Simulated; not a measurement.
# TiMo2S4: from a guess to a relaxed structure, part 2 of 2

The task: take a trial cell of TiMo2S4 to zero force and stress.

DFT PBE, scalar-relativistic, plane waves, PAW. The steps go on from the part before.

## (4) Relaxation on the finer mesh

The end of the coarse run is made exact in the group found at a tolerance of 0.06 Å and reduced to its primitive cell.

input.yaml

```yaml
crystal:
  lattice:
    - [7.6195009703, 0.0, 0.0]
    - [-3.8097504852, 6.5986814045, 0.0]
    - [0.0, 0.0, 4.4542039808]
  atoms:
    - { symbol: Ti, position: [0.0, 0.0, 0.5], spin: -1.15 }
    - { symbol: Mo, position: [0.3333333333, 0.6666666667, 0.5], spin: 0.44 }
    - { symbol: Mo, position: [0.6666666667, 0.3333333333, 0.5], spin: 0.44 }
    - { symbol: S, position: [0.5, 0.0, 0.5] }
    - { symbol: S, position: [0.0, 0.5, 0.5] }
    - { symbol: S, position: [0.5, 0.5, 0.5] }
    - { symbol: S, position: [0.0, 0.0, 0.0] }
basis:
  ecutwfc: 420
kpoints:
  mp_grid: { grid: [6, 6, 8] }
hamiltonian:
  xc: pbe
scf:
  occupations: { method: gaussian, width: 0.1 }
output:
  forces: true
  stress: true
  eigenvalues: true
  populations: true
magnetization:
  spin_polarized: true
relax:
  adjacent_minimum: "off"
  f_tol: 0.01
  max_steps: 80
  cell: { stress_tol: 0.05 }
```

Run with:

```console
$ dft run input.yaml --threads 1 --pin off --max-ram 2560MiB --backend cpu --events-out ev --progress --plain --runs-dir out
```

The log of the run:

```text
Warning: RAYON_NUM_THREADS=1 ignored (pool sized by the plan → 1); use --threads N
Engine: dft, aarch64-unknown-linux-gnu
Pseudopotentials: kind: paw
Pseudopotential: Ti, paw, valence charge 12, recommended cutoff 420 eV (normal), Ti.paw
Pseudopotential: Mo, paw, valence charge 14, recommended cutoff 420 eV (normal), Mo.paw
Pseudopotential: S, paw, valence charge 6, recommended cutoff 420 eV (normal), S.paw
Functional definition: PBE
  parameter kappa = 0.804
  parameter beta = 0.06672455060314922
  exchange = pbe_x(kappa = kappa, mu = beta*pi^2/3)
  correlation = pbe_c(beta = beta)
Crystal: 7 atoms, lattice volume = 223.951 Å³
Basis set: ecut = 420 eV, 4401 PW (Γ), exchange–correlation on 108×108×60 points (8 copies of the dense FFT grid, shifted against one another)
Bands: 41, of which v1, the nominal top of the filled ones, is band 32 counted from 1 (31 counted from 0)
Symmetry: 24 space group operations
Space group: P6/mmm (ITA 191), of the structure as read, at distance tolerance 6.1e-5 Å
Magnetic group: BNS 191.233 (UNI 1463), of the structure as read, at distance tolerance 6.1e-5 Å
k-points: 35 of 288
Non-local potential: Ti, projectors of the file, l = 0: 3, l = 1: 2, l = 2: 3, l = 3: 1
Non-local potential: Mo, projectors of the file, l = 0: 3, l = 1: 2, l = 2: 2, l = 3: 1
Non-local potential: S, projectors of the file, l = 0: 2, l = 1: 2, l = 2: 2
PAW form: soft (Blöchl's): semilocal exchange-correlation on the pseudo side does not see the compensation charge
PAW one-centre angular grid: Ti, 590 points (default); XC on 64 Gauss nodes
PAW one-centre angular grid: Mo, 590 points (default); XC on 64 Gauss nodes
PAW one-centre angular grid: S, 110 points (default); XC on 64 Gauss nodes
Initial density: superposition of atomic densities (chi_scale 0.1, normalization cell, long waves kept (reshape's long-wave potential 0.12 eV rms))
Starting moments: Σ|m| = 2.03 μB on 3 of 7 sites
Initial wavefunctions: pseudopotential atomic-orbital guess
Functional: x = pbe(κ = 0.804, μ = 0.2195149727645171), c = pbe(β = 0.06672455060314922)
SCF iter   1: F=—  HF=-16020.309783 eV  |F-HF|=—  |Δ(HF+E_count)|=         —  Δρ=4.31e-2 (↑3.99e-2 ↓4.31e-2)  dr2=3.79e1  dr2_m=1.00e-1  M=-0.773 μB ∫|m|=2.388 μB  β_m=0.30  ethr=3.10e-3  ⟨swp⟩=6.2  Hψ=11971  notcnv=0
Mixer restart at iter 1: flushing history
preconditioner: auto → Kerker (q_TF=auto, 2.214 Å⁻¹)  [metal: Δε(μ)=0.007 eV  Ē_g=6.643 eV  σ=0.100 eV  W_gap=0.04  n_scr=44 (ndim 8)  ℏωp=15.7 eV  f_vac=0.057  D(μ)=13.21/eV (n_scr^D=124)]
spin=Collinear: Kerker preconditioning applied to the charge; magnetization (m = ρ↑ − ρ↓) channel mixes plain (no charge-response kernel on spin).
SCF iter   2: F=—  HF=-16019.139803 eV  |F-HF|=—  |Δ(HF+E_count)|=    1.17e0  Δρ=2.36e-2 (↑2.10e-2 ↓2.36e-2)  dr2=1.27e1  dr2_m=4.59e-2  M=-0.838 μB ∫|m|=2.534 μB  β_m=0.46  ethr=3.10e-3  ⟨swp⟩=3.0  Hψ=6434  notcnv=0  defer=74
SCF iter   3: F=—  HF=-16017.053202 eV  |F-HF|=—  |Δ(HF+E_count)|=    2.09e0  Δρ=8.10e-3 (↑7.94e-3 ↓8.10e-3)  dr2=1.07e0  dr2_m=1.48e-2  M=-0.890 μB ∫|m|=2.626 μB  β_m=0.71  ethr=3.10e-3  ⟨swp⟩=3.2  Hψ=6323  notcnv=0  defer=85
SCF iter   4: F=—  HF=-16017.355230 eV  |F-HF|=—  |Δ(HF+E_count)|=   3.02e-1  Δρ=5.92e-3 (↑2.72e-3 ↓5.92e-3)  dr2=2.16e-1  dr2_m=1.39e-2  M=-0.636 μB ∫|m|=2.423 μB  β_m=0.76  ethr=1.67e-3  ⟨swp⟩=2.7  Hψ=5365  notcnv=0  defer=116
SCF iter   5: F=—  HF=-16017.396876 eV  |F-HF|=—  |Δ(HF+E_count)|=         —  Δρ=2.65e-3 (↑1.37e-3 ↓2.65e-3)  dr2=6.41e-2  dr2_m=3.63e-3  M=-0.695 μB ∫|m|=2.231 μB  β_m=0.76  ethr=3.38e-4  ⟨swp⟩=2.6  Hψ=5102  notcnv=0  defer=110
Mixer restart at iter 5: flushing history
SCF iter   6: F=—  HF=-16017.397088 eV  |F-HF|=—  |Δ(HF+E_count)|=   2.12e-4  Δρ=1.46e-3 (↑9.89e-4 ↓1.46e-3)  dr2=1.13e-2  dr2_m=8.66e-4  M=-0.757 μB ∫|m|=2.234 μB  β_m=0.83  ethr=1.00e-4  ⟨swp⟩=2.1  Hψ=3866  notcnv=0  defer=108
SCF iter   7: F=—  HF=-16017.404943 eV  |F-HF|=—  |Δ(HF+E_count)|=   7.85e-3  Δρ=5.52e-4 (↑4.69e-4 ↓5.52e-4)  dr2=1.97e-3  dr2_m=2.25e-4  M=-0.789 μB ∫|m|=2.223 μB  β_m=0.92  ethr=1.76e-5  ⟨swp⟩=2.1  Hψ=5571  notcnv=0  defer=96
SCF iter   8: F=—  HF=-16017.407069 eV  |F-HF|=—  |Δ(HF+E_count)|=   2.13e-3  Δρ=5.41e-4 (↑2.37e-4 ↓5.41e-4)  dr2=1.65e-3  dr2_m=1.67e-4  M=-0.828 μB ∫|m|=2.218 μB  β_m=0.96  ethr=3.08e-6  ⟨swp⟩=2.1  Hψ=3886  notcnv=0  defer=92
SCF iter   9: F=—  HF=-16017.407295 eV  |F-HF|=—  |Δ(HF+E_count)|=   2.26e-4  Δρ=6.79e-4 (↑1.17e-4 ↓6.79e-4)  dr2=1.73e-3  dr2_m=2.89e-4  M=-0.834 μB ∫|m|=2.173 μB  β_m=0.98  ethr=2.58e-6  ⟨swp⟩=2.0  Hψ=5004  notcnv=0  defer=92
SCF iter  10: F=—  HF=-16017.407523 eV  |F-HF|=—  |Δ(HF+E_count)|=   2.28e-4  Δρ=3.69e-4 (↑7.98e-5 ↓3.69e-4)  dr2=5.81e-4  dr2_m=8.59e-5  M=-0.851 μB ∫|m|=2.160 μB  β_m=0.99  ethr=2.58e-6  ⟨swp⟩=1.6  Hψ=3059  notcnv=0  defer=83
SCF iter  11: F=—  HF=-16017.407609 eV  |F-HF|=—  |Δ(HF+E_count)|=   8.62e-5  Δρ=1.07e-4 (↑1.03e-4 ↓1.07e-4)  dr2=1.36e-5  dr2_m=2.05e-5  M=-0.876 μB ∫|m|=2.145 μB  β_m=0.99  ethr=9.07e-7  ⟨swp⟩=2.0  Hψ=3557  notcnv=0  defer=83
SCF iter  12: F=—  HF=-16017.407538 eV  |F-HF|=—  |Δ(HF+E_count)|=   7.12e-5  Δρ=7.37e-5 (↑5.88e-5 ↓7.37e-5)  dr2=2.66e-6  dr2_m=8.54e-6  M=-0.899 μB ∫|m|=2.121 μB  β_m=1.00  ethr=2.12e-8  ⟨swp⟩=2.7  Hψ=5667  notcnv=0  defer=80
SCF iter  13: F=—  HF=-16017.407569 eV  |F-HF|=—  |Δ(HF+E_count)|=   3.09e-5  Δρ=2.58e-5 (↑2.58e-5 ↓1.43e-5)  dr2=3.63e-6  dr2_m=5.09e-7  M=-0.925 μB ∫|m|=2.094 μB  β_m=1.00  ethr=4.15e-9  ⟨swp⟩=3.0  Hψ=7007  notcnv=0  defer=81
SCF iter  14: F=—  HF=-16017.407570 eV  |F-HF|=—  |Δ(HF+E_count)|=   1.27e-6  Δρ=7.22e-6 (↑3.02e-6 ↓7.22e-6)  dr2=1.70e-7  dr2_m=2.23e-8  M=-0.930 μB ∫|m|=2.087 μB  β_m=1.00  ethr=4.15e-9  ⟨swp⟩=2.2  Hψ=5278  notcnv=0  defer=81
SCF iter  15: F=—  HF=-16017.407570 eV  |F-HF|=—  |Δ(HF+E_count)|=   1.31e-7  Δρ=3.40e-6 (↑1.49e-6 ↓3.40e-6)  dr2=5.70e-8  dr2_m=8.23e-9  M=-0.929 μB ∫|m|=2.087 μB  β_m=1.00  ethr=2.66e-10  ⟨swp⟩=2.0  Hψ=5043  notcnv=0  defer=81
SCF iter  16: F=—  HF=-16017.407570 eV  |F-HF|=—  |Δ(HF+E_count)|=   3.84e-8  Δρ=1.12e-6 (↑6.18e-7 ↓1.12e-6)  dr2=9.87e-9  dr2_m=7.13e-10  M=-0.930 μB ∫|m|=2.086 μB  β_m=1.00  ethr=8.90e-11  ⟨swp⟩=2.3  Hψ=5211  notcnv=0  defer=81
SCF iter  17: F=-16017.407570 eV  HF=-16017.407570 eV  |F-HF|=6.84e-10  |Δ(HF+E_count)|=   4.72e-9  Δρ=5.12e-7 (↑2.79e-7 ↓5.12e-7)  dr2=2.68e-9  dr2_m=7.16e-11  M=-0.930 μB ∫|m|=2.087 μB  ethr=1.54e-11  ⟨swp⟩=6.3  Hψ=9928  notcnv=0
SCF 1 converged in 17 iterations: F = -16017.407570 eV  dr2 = 2.68e-9
relax step   1: F+E_penalty+E_count = -16017.40757036 eV  Δ(F+E_penalty+E_count) = +0.000e0 eV  max|allowed force component| = 1.784e-17 eV/Å  Δτ_max = 0.0000 Å  P = -0.451 GPa  Ω = 223.951 Å³  (17 SCF iters, dr2 threshold 1.00e-7 eV, accepted)
[... 21 lines left out ...]
relax step   2: F+E_penalty+E_count = -16017.41188499 eV  Δ(F+E_penalty+E_count) = -4.315e-3 eV  max|allowed force component| = 2.511e-17 eV/Å  Δτ_max = 0.0000 Å  P = -0.086 GPa  Ω = 222.137 Å³  energy of the carried Pulay correction = +1.086e-4 eV  (12 SCF iters, dr2 threshold 7.00e-7 eV, accepted)
[... 14 lines left out ...]
relax step   3: F+E_penalty+E_count = -16017.41226030 eV  Δ(F+E_penalty+E_count) = -3.753e-4 eV  max|allowed force component| = 1.388e-17 eV/Å  Δτ_max = 0.0000 Å  P = +0.003 GPa  Ω = 221.597 Å³  energy of the carried Pulay correction = +1.379e-4 eV  (9 SCF iters, dr2 threshold 1.29e-7 eV, accepted)
[... 16 lines left out ...]
relax step   4: F+E_penalty+E_count = -16017.41212040 eV  Δ(F+E_penalty+E_count) = +1.399e-4 eV  max|allowed force component| = 1.388e-17 eV/Å  Δτ_max = 0.0000 Å  P = +0.004 GPa  Ω = 221.597 Å³  stress off target by 1.17e-2 GPa  SCF on the basis re-selected at this cell (its energy is not comparable with the rows above)  (10 SCF iters)
basis re-selected at this cell: Δ(F+E_penalty+E_count) = +1.399e-4 eV, ΔP = +0.000 GPa vs the last step (what re-selecting the basis moved, of the pressure what is left beyond the Pulay correction that the steps carried, after the strain that the cell walked since its last selection, with what the two solves' SCF thresholds leave and, on support functions, any second-order correction that the steps lacked; it is no measure of the basis error at this ecutwfc). This SCF's stress stands 1.17e-2 GPa from its target on what of the cell is left free (relax.cell.stress_tol is 5.00e-2 GPa) and its largest allowed force component is 1.39e-17 eV/Å (relax.f_tol is 1.00e-2 eV/Å): within both
SCF converged after 10 iterations
Magnetization: -0.9712 μB (31.5144 up, 32.4856 down)
Absolute magnetization: 2.0105 μB (∫|ρ↑−ρ↓|, with the PAW one-centre terms)
Spin contamination: 0.3664 ħ² per cell (⟨S²⟩ above its minimum at these occupations)
Per-site moments (μB) at R_I (Å): [(-1.0016996509889977, 0.9118030911191954), (0.10568989894029823, 0.9059336117472988), (0.10568989894029812, 0.905933611747299), (0.0013768169528578364, 0.9059336117472988), (0.0013768169528580534, 0.9059336117472988), (0.0013768169528582022, 0.905933611747299), (0.06815535929932927, 0.9118030911191954)]
Free energy (F): -16017.412120 eV
Harris-Foulkes:  -16017.412120 eV  (|F-HF|=5.46e-11)
Internal energy: -16017.360674 eV  (E = F + TS)
E sigma→0 (E₀):  -16017.386397 eV
Entropy (-TS):   -0.051447 eV (-7.350 meV/atom)
Fermi energy:    4.508492 eV
--- Per-component energies (eV) ---
  E_band       = -895.081130
  E_kinetic    = 1579.431078
  E_local      = -5913.514757  (includes V_loc(G=0)·N_el)
  E_nonlocal   = 415.449661
  E_hartree    = 2212.100693
  E_xc         = -844.443714
  E_vxc        = -917.861348  (∫ρ·V_xc dr)
  E_paw        = -9854.767809  (= ΣΔE_a)
  E_vpaw       = -482.787349  (= ΣTr[D̂ρ^β])
  E_aug_tail   = 0.000232  (compensation charges beyond the density's cutoff)
  E_ewald      = -3611.616059
  E_smearing   = -0.051447  (= −TS)
  E_closure    = 0.000000  (closes the sum)
  Σ components = -16017.412120   (vs F -16017.412120, Δ=0.00e0)
--- Forces (eV/Å), atoms counted from 1 ---
  atom   1  Ti     0.00000000     0.00000000     0.00000000
  atom   2  Mo    -0.00000000     0.00000000     0.00000000
  atom   3  Mo     0.00000000    -0.00000000     0.00000000
  atom   4  S     -0.00000000     0.00000000     0.00000000
  atom   5  S     -0.00000000     0.00000000     0.00000000
  atom   6  S      0.00000000     0.00000000     0.00000000
  atom   7  S     -0.00000000     0.00000000     0.00000000
  max |Σ_I F_I| component: 4.63e-18 eV/Å
--- Stress (GPa, compression-positive) ---
       -0.000561       0.000000       0.000000
       -0.000000      -0.000561       0.000000
        0.000000       0.000000       0.011655
  P = ⅓ Tr σ = 0.0035 GPa (0.035 kbar)
--- Band table (eV; the first three rows and the last of 70) ---
  k-point 0 ↑: bands = ["-56.5745", "-56.5735", "-52.4586", "-30.9555", "-30.9555", "-30.9352", "-30.9352", "-30.4174", "-30.4163", "-28.7954", "-28.7511", "-28.7511", "-9.1051", "-8.4324", "-8.4324", "-8.1607", "-1.3831", "-0.7662", "-0.7662", "0.8893", "0.8893", "1.0697", "1.0697", "1.8661", "2.2543", "2.3313", "2.6130", "2.6130", "3.5195", "3.5195", "3.5359", "3.9203", "3.9203", "4.0682", "5.0054", "5.1844", "5.1844", "5.7219", "5.7219", "6.6767", "6.6767"]
[... 3 lines left out ...]
--- Relaxed structure (3 steps of the walk, 3 accepted, 1 SCFs on fresh bases) ---
  F+E_penalty+E_count = -16017.41212040 eV   max|allowed force component| = 1.388e-17 eV/Å   (the final SCF, on the basis selected at the relaxed cell)
  cell:  # Å, volume = 221.5970 Å³
    - [7.6078693034215705, 2.8823461234618777e-11, 0.0]
    - [-3.8039346517357466, 6.58860808542049, 0.0]
    - [0.0, 0.0, 4.420863472093068]
  atoms:
    - { symbol: Ti, position: [6.565800498822504e-35, 3.683069417864696e-35, 0.5] }
    - { symbol: Mo, position: [0.3333333333333333, 0.6666666666666667, 0.5] }
    - { symbol: Mo, position: [0.6666666666666667, 0.3333333333333333, 0.5] }
    - { symbol: S, position: [0.5000000000000001, 4.0389678347315804e-28, 0.5] }
    - { symbol: S, position: [0.0, 0.5, 0.5] }
    - { symbol: S, position: [0.5, 0.5, 0.5] }
    - { symbol: S, position: [-9.703223717967975e-35, -2.084756273854803e-36, 0.0] }
--- Löwdin populations: 7 sites ---
  site symbol       q [e]    m [muB]
     0     Ti     11.0826    -1.5141
     1     Mo     13.8008     0.1949
     2     Mo     13.8008     0.1949
     3      S      6.1204     0.0068
     4      S      6.1204     0.0068
     5      S      6.1204     0.0068
     6      S      6.5185     0.1430
  spilling = 0.006813 (of n_electrons = 64.000000)
```

Wall time 3.6 min (1 thread of Arm Neoverse V2, shared host); peak memory 0.81 GiB.

The steps of the relaxation:

```
step  energy from step 1 (eV/cell)  largest force component (eV/Å)  pressure (GPa)  volume (Å³)
   1                        0.0000                          0.0000           -0.45       223.95
   2                       -0.0043                          0.0000           -0.09       222.14
   3                       -0.0047                          0.0000            0.00       221.60
   4                       -0.0046                          0.0000            0.00       221.60
```

Step 1 is the start. Step 4 repeats the geometry before it on a plane-wave basis chosen anew for that cell, so its energy need not be comparable with the rows above.

|  | before | after | change |
| --- | --- | --- | --- |
| a (Å) | 7.620 | 7.608 | -0.2 % |
| b (Å) | 7.620 | 7.608 | -0.2 % |
| c (Å) | 4.454 | 4.421 | -0.7 % |
| volume (Å³/atom) | 31.99 | 31.66 | -1.1 % |
| shortest distance (Å) | 2.200 | 2.196 | -0.2 % |
| space group (0.01 Å) | P6/mmm | P6/mmm | same |

Forces and stress were held to the start's 24 operations: a distortion of lower symmetry was not tested.

By site:

| atom | moment in the atom's sphere (μB) | Löwdin electrons |
| --- | --- | --- |
| Ti1 | -1.00 | 11.08 |
| Mo2 | 0.11 | 13.80 |
| Mo3 | 0.11 | 13.80 |
| S4 | 0.00 | 6.12 |
| S5 | 0.00 | 6.12 |
| S6 | 0.00 | 6.12 |
| S7 | 0.07 | 6.52 |

The Löwdin counts miss 0.44 of the 64 electrons, which the atomic orbitals do not span, so they are no charges.

## (5) Summary of results

What follows sums up all 2 parts. Changes of volume or cell count from the first structure of part 1.

```
                              quantity                                                                       value
symmetry at the end (tolerance 0.05 Å)                                                space group P6/mmm (No. 191)
                     conventional cell  a = 7.608 Å, b = 7.608 Å, c = 4.421 Å, α = 90.00°, β = 90.00°, γ = 120.00°
                                volume                                                               31.66 Å³/atom
              energy over the elements                                                               +0.37 eV/atom
                       gap on the mesh                                                                none (metal)
                          total moment                                                               -0.97 μB/cell
```

In words: The space group P6/mmm (No. 191) is kept, and the volume per atom grows by 57.9 % from the first guess. The formation energy is positive, so the separate elements lie lower. No finished test with a distortion of lower symmetry is shown, so the end may be a saddle point. Other magnetic orders were not searched.
